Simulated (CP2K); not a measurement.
# GFN1-xTB run of C5H12Si (vinyltrimethylsilane)

What is the energy change on altering one bond length of C5H12Si (vinyltrimethylsilane) at GFN1-xTB? 

The results are computed with CP2K 2026.2.

5 further runs of the same task are left out: 5 set aside as unsound or not needed.

**1. Starting point**

The species is C5H12Si (18 atoms), meant as a singlet with charge 0. As SMILES, `C=C[Si](C)(C)C`. Geometry: relaxed at PBE0-D4/def2-TZVP. This is one conformer, not always the lowest.

Some bond lengths: C1–C2 1.330 Å, C2–Si3 1.869 Å, Si3–C4 1.873 Å, Si3–C5 1.875 Å, Si3–C6 1.875 Å, C1–H7 1.087 Å, C1–H8 1.087 Å, C2–H9 1.091 Å, C4–H10 1.093 Å, C4–H11 1.093 Å, C4–H12 1.093 Å, C5–H13 1.093 Å, C5–H14 1.094 Å, C5–H15 1.093 Å, C6–H16 1.093 Å, C6–H17 1.093 Å. Some angles: C1–C2–Si3 124.8°, C2–Si3–C4 109.7°, C2–Si3–C5 108.9°, C2–Si3–C6 108.9°, C4–Si3–C5 110.1°, C4–Si3–C6 110.1°, C5–Si3–C6 109.2°, C1–C2–H9 117.2°, Si3–C2–H9 118.0°, C2–C1–H7 122.5°.

**2. A single-point energy at GFN1-xTB**

Input file gas.inp:

```
&GLOBAL
    PROJECT gas
    RUN_TYPE ENERGY
    PRINT_LEVEL MEDIUM
&END GLOBAL

&FORCE_EVAL
    METHOD Quickstep
    &DFT
        ! Quickstep
        &QS
            METHOD XTB
            EPS_DEFAULT 1.0E-10
            &XTB
                GFN_TYPE TBLITE
                &TBLITE
                    METHOD GFN1
                &END TBLITE
                CHECK_ATOMIC_CHARGES F
            &END XTB
        &END QS
        &POISSON
            PERIODIC NONE
            POISSON_SOLVER ANALYTIC
        &END POISSON
        &SCF
            SCF_GUESS ATOMIC
            EPS_SCF 1.0E-06
            MAX_SCF 150
            ADDED_MOS 8
            &DIAGONALIZATION
                ALGORITHM STANDARD
            &END DIAGONALIZATION
            &MIXING
                METHOD DIRECT_P_MIXING
                ALPHA 0.4
            &END MIXING
            &SMEAR ON
                METHOD FERMI_DIRAC
                ELECTRONIC_TEMPERATURE [K] 300
            &END SMEAR
        &END SCF
        ! extra output
        &PRINT
            &MOMENTS
                PERIODIC F
                REFERENCE COM
                MAX_MOMENT 1
            &END MOMENTS
            &MO ON
                ENERGIES T
                OCCUPATION_NUMBERS T
                NDIGITS 6
                &EACH
                    QS_SCF 0
                &END EACH
                ADD_LAST NUMERIC
            &END MO
            &HIRSHFELD OFF
            &END HIRSHFELD
        &END PRINT
    &END DFT
    ! atoms, cell and kinds
    &SUBSYS
        &CELL
            ABC 13.7 12.3 12.8
            PERIODIC NONE
        &END CELL
        &COORD
            C     -2.463470    -0.560850     0.441110
            C     -1.600000     0.041460    -0.372240
            Si     0.250010     0.097990    -0.111240
            C      0.693770    -0.817270     1.461280
            C      0.791320     1.889350     0.012330
            C      1.095130    -0.702450    -1.581740
            H     -3.533840    -0.570330     0.252000
            H     -2.138230    -1.076560     1.340760
            H     -2.008990     0.536650    -1.254490
            H      0.218540    -0.365270     2.335650
            H      1.775050    -0.792910     1.621980
            H      0.389440    -1.865980     1.413780
            H      0.321910     2.383320     0.866720
            H      1.875770     1.963820     0.132240
            H      0.516990     2.446350    -0.887640
            H      0.807560    -1.752570    -1.676110
            H      0.825840    -0.197420    -2.513330
            H      2.183160    -0.657310    -1.481070
        &END COORD
        &TOPOLOGY
            &CENTER_COORDINATES
            &END CENTER_COORDINATES
        &END TOPOLOGY
    &END SUBSYS
&END FORCE_EVAL
```

The run is started by

```sh
$ OMP_NUM_THREADS=1 cp2k.psmp -i gas.inp -o gas.out
```

The program printed:

```text
CP2K| version string:                                       CP2K version 2026.2
[...]
 GLOBAL| Method name                                                        CP2K
[...]
 GLOBAL| Run type                                                         ENERGY
[...]
                             - Atoms:                                         18
[...]
                             - Spherical basis functions:                     53
[...]
 Number of electrons:                                                         36
[...]
  *** SCF run converged in    10 steps ***
[...]
  Fermi energy:                                                -0.28979135085248
[...]
 TB_DIPOLE| Moment [Debye]          0.24474635      -0.00674373       0.05761423
 TB_DIPOLE| Derivative [a.u.]       0.00000000       0.00000000       0.00000000
[...]
 ENERGY| Total FORCE_EVAL ( QS ) energy [hartree]            -18.855376194109422
[...]
```

It took 1.1 s on 1 thread of Intel Xeon at 2.70GHz, shared host; peak memory 0.19 GiB.

**3. The distorted shape at the same level**

Input file run.inp:

```
&FORCE_EVAL
  METHOD Quickstep
  &DFT
    &QS
      METHOD XTB
      EPS_DEFAULT 1.0E-10
      &XTB
        GFN_TYPE TBLITE
        &TBLITE
          METHOD GFN1
        &END
        CHECK_ATOMIC_CHARGES F
      &END
    &END
    # no periodic images
    &POISSON
      PERIODIC NONE
      POISSON_SOLVER ANALYTIC
    &END
    &SCF
      SCF_GUESS ATOMIC
      EPS_SCF 1.0E-06
      MAX_SCF 150
      ADDED_MOS 8
      &DIAGONALIZATION
        ALGORITHM STANDARD
      &END
      &MIXING
        METHOD DIRECT_P_MIXING
        ALPHA 0.4
      &END
      &SMEAR ON
        METHOD FERMI_DIRAC
        ELECTRONIC_TEMPERATURE [K] 300
      &END
    &END
    # extra output
    &PRINT
      &MOMENTS
        PERIODIC F
        REFERENCE COM
        MAX_MOMENT 1
      &END
      &MO ON
        ENERGIES T
        OCCUPATION_NUMBERS T
        NDIGITS 6
        &EACH
          QS_SCF 0
        &END
        ADD_LAST NUMERIC
      &END
      &HIRSHFELD OFF
      &END
    &END
  &END
  &SUBSYS
    # box in angstrom
    &CELL
      ABC 13.7 13.6 12.8
      PERIODIC NONE
    &END
    &COORD
      C     -2.098279     0.697586     0.498109
      C     -1.234809     1.299896    -0.315241
      Si     0.615201     1.356426    -0.054241
      C      1.058961     0.441166     1.518279
      C      1.156511     3.147786     0.069329
      C      1.460321     0.555986    -1.524741
      H     -3.168649     0.688106     0.308999
      H     -1.773039     0.181876     1.397759
      H     -1.643799     1.795086    -1.197491
      H      0.583731     0.893166     2.392649
      H      2.140241     0.465526     1.678979
      H      0.389440    -1.865980     1.413780
      H      0.687101     3.641756     0.923719
      H      2.240961     3.222256     0.189239
      H      0.882181     3.704786    -0.830641
      H      1.172751    -0.494134    -1.619111
      H      1.191031     1.061016    -2.456331
      H      2.548351     0.601126    -1.424071
    &END
    &TOPOLOGY
      &CENTER_COORDINATES
      &END
    &END
  &END
&END

&GLOBAL
  PROJECT run
  RUN_TYPE ENERGY
  PRINT_LEVEL MEDIUM
&END
```

The run is started by

```sh
$ OMP_NUM_THREADS=1 cp2k.psmp -i run.inp > run.out 2>&1
```

The program printed:

```text
CP2K| version string:                                       CP2K version 2026.2
[...]
 GLOBAL| Method name                                                        CP2K
[...]
 GLOBAL| Run type                                                         ENERGY
[...]
                             - Atoms:                                         18
[...]
                             - Spherical basis functions:                     53
[...]
 Number of electrons:                                                         36
[...]
  *** SCF run converged in    14 steps ***
[...]
  Fermi energy:                                                -0.38072671795576
[...]
 TB_DIPOLE| Moment [Debye]          0.43865782       0.72890551       0.02970049
 TB_DIPOLE| Derivative [a.u.]       0.00000000       0.00000000       0.00000000
[...]
 ENERGY| Total FORCE_EVAL ( QS ) energy [hartree]            -18.687424634855248
[...]
```

It took 1.2 s on 1 thread of Intel Xeon at 2.70GHz, shared host; peak memory 0.19 GiB.

**4. Outcome**

At GFN1-xTB:

```
                                                          quantity          value
                                         first shape: total energy   -18.85538 Eh
            first shape: dipole moment (from atomic charges alone)         0.25 D
                                          first shape: HOMO energy      -11.55 eV
                                          first shape: LUMO energy       -7.01 eV
                                        first shape: HOMO–LUMO gap        4.54 eV
                                    first shape: dispersion energy  -19.44 kJ/mol
                                     distorted shape: total energy   -18.68742 Eh
        distorted shape: dipole moment (from atomic charges alone)         0.85 D
                                      distorted shape: HOMO energy      -11.22 eV
                                      distorted shape: LUMO energy       -9.51 eV
                                    distorted shape: HOMO–LUMO gap        1.71 eV
                                distorted shape: dispersion energy  -20.27 kJ/mol
energy change with the C4–H12 bond stretched from 1.093 to 2.405 Å       4.570 eV
```

One bond (distorted shape) is far stretched, which a spin-restricted single reference describes badly. With the C4–H12 bond stretched from 1.093 to 2.405 Å the energy rises by 4.57 eV (105 kcal/mol). The first shape isn't relaxed at this level, so the change isn't measured from a minimum. A restricted reference can't describe the breaking bond well at this length. The dipole (first shape) comes from point charges on the atoms alone, without atomic dipoles, so it is partial. The dipole (distorted shape) comes from point charges on the atoms alone, without atomic dipoles, so it is partial.
